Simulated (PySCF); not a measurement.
**CH3AlBr2 (SMILES [CH3][Al]([Br])[Br]) at 6 levels**

Aim: a comparison of 6 runs (HF/STO-3G, HF/3-21G, PBE0/STO-3G, PBE0/def2-SVP, M06-2X/aug-cc-pVDZ, PBE0/def2-TZVP) of CH3AlBr2. Input form: a Python script.

Program for the calculation: PySCF 2.14.0.

## 1. The molecule

CH3AlBr2: 7 atoms, total charge 0, spin state singlet. SMILES: `[CH3][Al]([Br])[Br]`. The shape is that of a PBE0-D4/def2-TZVP optimisation.

Bond lengths: C1–Al2 1.930 Å, Al2–Br3 2.250 Å, Al2–Br4 2.250 Å, C1–H5 1.091 Å, C1–H6 1.094 Å, C1–H7 1.094 Å. Angles: C1–Al2–Br3 121.1°, C1–Al2–Br4 122.2°, Br3–Al2–Br4 116.7°, Al2–C1–H5 111.7°, Al2–C1–H6 110.3°, Al2–C1–H7 110.3°, H5–C1–H6 108.7°, H5–C1–H7 108.7°, H6–C1–H7 107.1°.

## 2. Energy and forces at HF/STO-3G (run 1)

Contents of run.py:

```python
import pyscf.grad
from pyscf import gto, scf

mol = gto.Mole()
mol.atom = '''
C     -0.273254     1.833034    -0.236216
Al     0.257948    -1.752154     0.177445
Br     3.561756    -3.237857     2.404676
Br    -2.358000    -4.643435    -1.518395
H     -1.954544     2.231011    -1.362115
H     -0.479990     2.743504     1.607590
H      1.361737     2.697017    -1.159347
'''
mol.unit = 'bohr'
mol.verbose = 3
mol.charge = 0
mol.basis = 'sto-3g'
mol.max_memory = 1860
mol.spin = 0
mol.build()

calc0 = scf.RHF(mol)
calc0.conv_tol = 1e-10
calc0.kernel()
if not calc0.converged:
    calc0 = calc0.newton().run(calc0.mo_coeff, calc0.mo_occ)

e_final = calc0.e_tot
print('E(%s) = %.9f' % ('HF', e_final))
grad = calc0.Gradients().kernel()
dip = calc0.dip_moment()
pop, q = calc0.mulliken_pop()
```

Run with:

```console
$ OMP_NUM_THREADS=1 python run.py
```

The log of the run:

```text
converged SCF energy = -5367.6841116233
[... 11 lines left out ...]
Dipole moment(X, Y, Z, Debye): -0.41087,  2.52433, -0.31606
[... 61 lines left out ...]
charge of    6H =      0.04820
```

Run time: 4.5 s. Hardware: 1 thread of Intel Xeon at 2.70GHz, shared host; peak memory 0.12 GiB.

## 3. Energy and forces at HF/3-21G (run 2)

Contents of input.py:

```python
import pyscf.grad
from pyscf import gto

molecule = gto.M(
    atom='''
C     -0.273254     1.833034    -0.236216
Al     0.257948    -1.752154     0.177445
Br     3.561756    -3.237857     2.404676
Br    -2.358000    -4.643435    -1.518395
H     -1.954544     2.231011    -1.362115
H     -0.479990     2.743504     1.607590
H      1.361737     2.697017    -1.159347
''',
    verbose=4,
    max_memory=1860,
    basis='3-21g',
    unit='bohr',
)

mf = molecule.RHF()
mf.conv_tol = 1e-10
mf.kernel()
if not mf.converged:
    mf = mf.newton().run(mf.mo_coeff, mf.mo_occ)

energy = mf.e_tot
print('Final energy', energy)
grad = mf.Gradients().kernel()
mf.analyze()
```

Run with:

```console
$ OMP_NUM_THREADS=1 python input.py
```

The log of the run:

```text
PySCF version 2.14.0

[... 84 lines left out ...]
MO #2   energy= -486.768088209489  occ= 2
[... 13 lines left out ...]
MO #16  energy= -7.35145891805355  occ= 2
[... 13 lines left out ...]
MO #30  energy= -3.07653144954104  occ= 2
[... 13 lines left out ...]
MO #44  energy= -0.415809183303465 occ= 2
[... 13 lines left out ...]
MO #58  energy= 0.822268000619625  occ= 0
[... 13 lines left out ...]
MO #72  energy= 1.94548232928073   occ= 0
[... 82 lines left out ...]
Dipole moment(X, Y, Z, Debye): -0.40727,  2.67925, -0.31626
```

Run time: 4.2 s. Hardware: 1 thread of Intel Xeon at 2.70GHz, shared host; peak memory 0.15 GiB.

## 4. Energy and forces at PBE0/STO-3G (run 3)

Contents of input.py:

```python
# [CH3][Al]([Br])[Br]
from pyscf import gto, dft

mol = gto.Mole()
mol.atom = [
    ('C', (-0.144600, 0.970000, -0.125000)),
    ('Al', (0.136500, -0.927200, 0.093900)),
    ('Br', (1.884800, -1.713400, 1.272500)),
    ('Br', (-1.247800, -2.457200, -0.803500)),
    ('H', (-1.034300, 1.180600, -0.720800)),
    ('H', (-0.254000, 1.451800, 0.850700)),
    ('H', (0.720600, 1.427200, -0.613500)),
]
mol.max_memory = 1860
mol.basis = 'sto-3g'
mol.verbose = 4
mol.spin = 0
mol.build()

myscf = dft.RKS(mol, xc='pbe0')
myscf.conv_tol = 1e-10
myscf.grids.level = 5
myscf.kernel()
if not myscf.converged:
    myscf = myscf.newton().run(myscf.mo_coeff, myscf.mo_occ)

e_tot = myscf.e_tot
print(f'total energy: {e_tot:.8f} hartree')
grad = myscf.nuc_grad_method().kernel()
myscf.analyze()
```

Run with:

```console
$ OMP_NUM_THREADS=1 python input.py
```

The log of the run:

```text
PySCF version 2.14.0

[... 92 lines left out ...]
Two-electron Energy =                 2652.091113520413728
[... 12 lines left out ...]
MO #9   energy= -55.619941623068   occ= 2
[... 10 lines left out ...]
MO #20  energy= -5.92459069411807  occ= 2
[... 10 lines left out ...]
MO #31  energy= -1.60540097639274  occ= 2
[... 10 lines left out ...]
MO #42  energy= -0.255554862812858 occ= 2
[... 10 lines left out ...]
MO #53  energy= 0.506650532412117  occ= 0
[... 63 lines left out ...]
Dipole moment(X, Y, Z, Debye): -0.35694,  2.24153, -0.27541
```

It took 18 s on 1 thread of Intel Xeon at 2.70GHz, shared host; peak memory 0.55 GiB.

Runs 4 to 5 aren't shown in full; the table further down has their settings and results.

## 5. Energy and forces at PBE0/def2-TZVP (run 6)

Contents of geometry.xyz:

```xyz
7

C     -0.144600     0.970000    -0.125000
Al     0.136500    -0.927200     0.093900
Br     1.884800    -1.713400     1.272500
Br    -1.247800    -2.457200    -0.803500
H     -1.034300     1.180600    -0.720800
H     -0.254000     1.451800     0.850700
H      0.720600     1.427200    -0.613500
```

Contents of input.py:

```python
# [CH3][Al]([Br])[Br]
from pyscf import gto, dft

mol = gto.Mole()
mol.atom = 'geometry.xyz'
mol.basis = 'def2-tzvp'
mol.max_memory = 1860
mol.verbose = 4
mol.build()

myscf = dft.RKS(mol)
myscf.xc = 'pbe0'
myscf.conv_tol = 1e-10
myscf.grids.level = 5
myscf.kernel()
if not myscf.converged:
    myscf = myscf.newton().run(myscf.mo_coeff, myscf.mo_occ)

energy = myscf.e_tot
print(f'total energy: {energy:.8f} hartree')
grad = myscf.nuc_grad_method().kernel()
myscf.analyze()
```

Run with:

```console
$ OMP_NUM_THREADS=1 python input.py
```

The log of the run:

```text
PySCF version 2.14.0

[... 120 lines left out ...]
MO #22  energy= -2.76084501145496  occ= 2
[... 31 lines left out ...]
MO #54  energy= 0.120693310727424  occ= 0
[... 31 lines left out ...]
MO #86  energy= 0.705157944655212  occ= 0
[... 31 lines left out ...]
MO #118 energy= 1.53267954453902   occ= 0
[... 31 lines left out ...]
MO #150 energy= 2.59020982896315   occ= 0
[... 31 lines left out ...]
MO #182 energy= 22.2510077499415   occ= 0
[... 192 lines left out ...]
Dipole moment(X, Y, Z, Debye): -0.29857,  1.90605, -0.23086
```

Wall time 2.4 min (1 thread of Intel Xeon at 2.70GHz, shared host); peak memory 2.5 GiB.

## 6. All runs side by side

```tsv
run	level	integration grid	energy (Eh)	dipole moment (D)	HOMO energy (eV)	LUMO energy (eV)	wall time
1	HF/STO-3G	–	-5367.684112	2.58	-8.20	7.32	4.5 s
2	HF/3-21G	–	-5400.230296	2.73	-11.09	1.51	4.2 s
3	PBE0/STO-3G	5	-5370.529000	2.29	-5.07	3.23	18 s
4	PBE0/def2-SVP	5	-5429.314572	1.99	-8.32	-1.09	58 s
5	M06-2X/aug-cc-pVDZ	5	-5430.807582	2.06	-9.63	-0.68	2.1 min
6	PBE0/def2-TZVP	5	-5430.067627	1.94	-8.43	-1.14	2.4 min
```

## 7. Summary of results

```
                       quantity           value
            run 6: total energy  -5430.06763 Eh
           run 6: dipole moment          1.94 D
             run 6: HOMO energy        -8.43 eV
             run 6: LUMO energy        -1.14 eV
           run 6: HOMO–LUMO gap         7.29 eV
run 6: largest force on an atom      0.025 eV/Å
```

**Reading.** The dipole moment (its size) runs from 1.94 D (PBE0/def2-TZVP) to 2.73 D (HF/3-21G). The two ends differ in method and basis. The HOMO–LUMO gap runs from 7.23 eV (PBE0/def2-SVP) to 15.52 eV (HF/STO-3G). Totals of different functionals can't be ranked against each other. In runs 1, 3 the basis is minimal, so the values are rough. All runs together took 6 min, the longest 2.4 min.
